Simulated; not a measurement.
# Hf3TiO8: the cost of one run

The runs shown are made with an electronic-structure code. Linear response, PAW datasets, plane waves. Note: simulated data, non-magnetic, for a generated structure that need not be the stable one.

## 1. Starting point

The cell was relaxed beforehand with r2SCAN.

The symmetry is Cmmm (No. 65, orthorhombic); conventional cell a = 7.052 Å, b = 9.996 Å, c = 3.543 Å, 10.41 Å³ an atom. Hf has 8 O at 2.16–2.19 Å; O has 1 Ti at 2.11 Å and 3 Hf at 2.18–2.19 Å; Hf has 8 O at 2.17–2.19 Å; O has 2 Ti at 2.14 Å and 2 Hf at 2.19 Å and 1 O at 2.40 Å; O has 4 Hf at 2.16–2.17 Å.

Coordinates:

```cif
data_structure
_symmetry_space_group_name_H-M 'P 1'
_symmetry_Int_Tables_number 1
_cell_length_a 6.1167
_cell_length_b 6.1167
_cell_length_c 3.5427
_cell_angle_alpha 90.000
_cell_angle_beta 90.000
_cell_angle_gamma 109.594
_cell_volume 124.87
loop_
_atom_site_label
_atom_site_type_symbol
_atom_site_fract_x
_atom_site_fract_y
_atom_site_fract_z
_atom_site_occupancy
Hf1 Hf 0.00000 0.50000 0.00000 1
O1 O 0.36664 0.12013 0.50000 1
O2 O 0.12013 0.36664 0.50000 1
Hf2 Hf 0.50000 0.50000 0.50000 1
O3 O 0.88008 0.11992 0.00000 1
O4 O 0.62580 0.37420 0.00000 1
Ti1 Ti 0.00000 0.00000 0.50000 1
O5 O 0.37420 0.62580 0.00000 1
O6 O 0.11992 0.88008 0.00000 1
Hf3 Hf 0.50000 0.00000 0.00000 1
O7 O 0.87987 0.63336 0.50000 1
O8 O 0.63336 0.87987 0.50000 1
```

## 2. Dielectric tensor and Born charges, r2SCAN

Input file input.yaml:

```yaml
crystal:
  lattice:
    - [3.5260980009, -4.998020255, 0.0]
    - [3.5260980009, 4.998020255, 0.0]
    - [0.0, 0.0, 3.5426530388]
  atoms:
    - { symbol: Hf, position: [0.0, 0.5, 0.0] }
    - { symbol: O, position: [0.3666383808, 0.1201306598, 0.5] }
    - { symbol: O, position: [0.1201306598, 0.3666383808, 0.5] }
    - { symbol: Hf, position: [0.5, 0.5, 0.5] }
    - { symbol: O, position: [0.8800761776, 0.1199238224, 0.0] }
    - { symbol: O, position: [0.6258037047, 0.3741962953, 0.0] }
    - { symbol: Ti, position: [0.0, 0.0, 0.5] }
    - { symbol: O, position: [0.3741962953, 0.6258037047, 0.0] }
    - { symbol: O, position: [0.1199238224, 0.8800761776, 0.0] }
    - { symbol: Hf, position: [0.5, 0.0, 0.0] }
    - { symbol: O, position: [0.8798693402, 0.6333616192, 0.5] }
    - { symbol: O, position: [0.6333616192, 0.8798693402, 0.5] }
kpoints:
  mp_grid: { grid: [4, 4, 6] }
hamiltonian:
  xc: r2scan
scf:
  occupations: { method: fixed }
dielectric: {}
```

What time and memory should one allow on 1 × NVIDIA H100 80GB HBM3 with 2 threads of AMD EPYC 7R13 (Zen 3), shared host?

About 97 s, with a peak of 4.1 GiB on the host.
